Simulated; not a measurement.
Here is an input file for C2H5B2ClF, SMILES CB[CH]B(F)Cl. Write the same calculation for the Python package.

```yaml
crystal:
  periodic: [false, false, false]
  atoms:
    - { symbol: C, position_ang: [-1.7956, -0.0209, -0.1173] }
    - { symbol: B, position_ang: [-0.419, -0.1373, 0.6656] }
    - { symbol: C, position_ang: [0.8567, -0.7813, -0.0318] }
    - { symbol: B, position_ang: [2.0173, 0.2949, -0.1486] }
    - { symbol: F, position_ang: [1.8457, 1.4644, -0.9803] }
    - { symbol: Cl, position_ang: [3.5885, 0.0533, 0.7831] }
    - { symbol: H, position_ang: [-2.5557, 0.457, 0.5345] }
    - { symbol: H, position_ang: [-2.145, -1.0332, -0.4076] }
    - { symbol: H, position_ang: [-1.653, 0.5964, -1.0283] }
    - { symbol: H, position_ang: [-0.3405, 0.2651, 1.7744] }
    - { symbol: H, position_ang: [0.6006, -1.1584, -1.0438] }
basis:
  gaussian: { orbitals: def2-SVP }
hamiltonian:
  xc: pbe0
magnetization:
  spin_polarized: true
  initial_magnetization: 1.0
```

On the command line:
```console
$ dft run input.yaml --threads 1 --pin off --max-ram 4096MiB --backend cpu --events-out ev --progress --plain --runs-dir out
Engine: dft, aarch64-unknown-linux-gnu
Functional definition: PBE0
  parameter a = 0.25
  parameter kappa = 0.804
  parameter beta = 0.06672455060314922
  exchange = (1 - a)*pbe_x(kappa = kappa, mu = beta*pi^2/3) + a*exact_x
  correlation = pbe_c(beta = beta)
1128 factors; integrals over basis functions are off by at most 1.1e-3 eV
mean field evaluation 1: about -18719.5767 eV, gradient 4.0e1 eV
mean field evaluation 2: about -18714.5311 eV, gradient 5.1e1 eV
mean field evaluation 4: about -18728.1945 eV, gradient 4.5e0 eV
mean field evaluation 8: about -18728.4921 eV, gradient 3.6e-1 eV
mean field evaluation 16: about -18728.4934 eV, gradient 6.3e-4 eV
mean field -18728.49344699 eV, -688.2594395482 hartree, gradient 2.2e-5 eV, S^2 0.754257; 0 other end points of the search recorded, 0 dependent functions left out
reference -18728.49347419 eV, -688.2594405475 hartree; 27, 26 occupied and 86, 87 virtual orbitals, 1128 factors
Total energy: -18728.49347419 eV, -688.2594405475 hartree
```

The script, `c2h5b2clf.py`:
```python
'''Electronic structure of the C2H5B2ClF molecule.'''

import warnings

import dft as az

BASIS_SET = 'def2-SVP'
XC = 'pbe0'

GEOMETRY = '''
C    -1.79560   -0.02090   -0.11730
B    -0.41900   -0.13730    0.66560
C     0.85670   -0.78130   -0.03180
B     2.01730    0.29490   -0.14860
F     1.84570    1.46440   -0.98030
Cl    3.58850    0.05330    0.78310
H    -2.55570    0.45700    0.53450
H    -2.14500   -1.03320   -0.40760
H    -1.65300    0.59640   -1.02830
H    -0.34050    0.26510    1.77440
H     0.60060   -1.15840   -1.04380
'''

warnings.simplefilter('ignore', az.DeckWarning)

system = az.Crystal.molecule()
for line in GEOMETRY.strip().splitlines():
    symbol, *xyz = line.split()
    system = system.atom(symbol, [float(v) for v in xyz])

setup = (
    system.calculation()
    .basis(gaussian=BASIS_SET)
    .functional(XC)
    .spin('collinear', total=1)
)
trace = []
outcome = setup.session().plan().execute(on_event=trace.append)
rep = outcome.report
for event in trace:
    if event['event'] == 'mean_field_evaluation' and event['data']['evaluation'] <= 25:
        print('pass {evaluation:3d}  E = {energy_ev:.6f} eV  gradient {gradient_ev:.1e}'.format(**event['data']))

print('reference energy %16.6f eV' % rep['reference_energy_ev'])
print('total energy     %16.6f eV' % rep['free_energy_ev'])
print('occupied (up, down):', rep['n_occupied'], ' virtual:', rep['n_virtual'], ' frozen:', rep['n_frozen'])

field = rep['mean_field']
print('<S^2> =', round(abs(field['state']['spin_squared']), 4), ' relativity:', field['relativity'])
print('passes:', field['passes'])
if 'symmetry' in field:
    print('occupied orbitals by irrep:', field['symmetry']['occupied'])
```

Running `python c2h5b2clf.py` prints:
```text
pass   1  E = -18719.576718 eV  gradient 4.0e+01
pass   2  E = -18714.531130 eV  gradient 5.1e+01
pass   3  E = -18728.111538 eV  gradient 5.2e+00
pass   4  E = -18728.194498 eV  gradient 4.5e+00
pass   5  E = -18728.273845 eV  gradient 7.7e-01
pass   6  E = -18728.273680 eV  gradient 7.7e-01
pass   7  E = -18728.485920 eV  gradient 9.8e-01
pass   8  E = -18728.492123 eV  gradient 3.6e-01
pass   9  E = -18728.493216 eV  gradient 1.5e-01
pass  10  E = -18728.493390 eV  gradient 5.8e-02
pass  11  E = -18728.493406 eV  gradient 5.8e-02
pass  12  E = -18728.493439 eV  gradient 2.4e-02
pass  13  E = -18728.493446 eV  gradient 8.1e-03
pass  14  E = -18728.493446 eV  gradient 8.1e-03
pass  15  E = -18728.493447 eV  gradient 1.8e-03
pass  16  E = -18728.493447 eV  gradient 6.3e-04
pass  17  E = -18728.493447 eV  gradient 6.4e-04
pass  18  E = -18728.493447 eV  gradient 2.7e-04
pass  19  E = -18728.493447 eV  gradient 1.2e-04
pass  20  E = -18728.493447 eV  gradient 1.2e-04
pass  21  E = -18728.493447 eV  gradient 3.6e-05
pass  22  E = -18728.493447 eV  gradient 2.2e-05
pass  23  E = -18728.493447 eV  gradient 2.2e-05
pass  24  E = -18728.493447 eV  gradient 2.2e-05
reference energy    -18728.493474 eV
total energy        -18728.493474 eV
occupied (up, down): [27, 26]  virtual: [86, 87]  frozen: 0
<S^2> = 0.7543  relativity: none
passes: {'evaluations': 19, 'products': 16}
occupied orbitals by irrep: [{'A': 27}, {'A': 26}]
```

Total energies depend on the basis set; only differences at equal settings carry meaning. The geometry is a force-field or estimated start, not a minimum of this method, and the basis set is short of its limit. The species is open-shell (spin multiplicity 2). Early passes use coarser integrals and grids, so their energies can't be compared with the last. It ran for 7.9 s on 1 thread of Arm Neoverse V2, on a shared host, peak memory 0.38 GiB.

(Lines on the test bed's own set-up are left out of the output.)
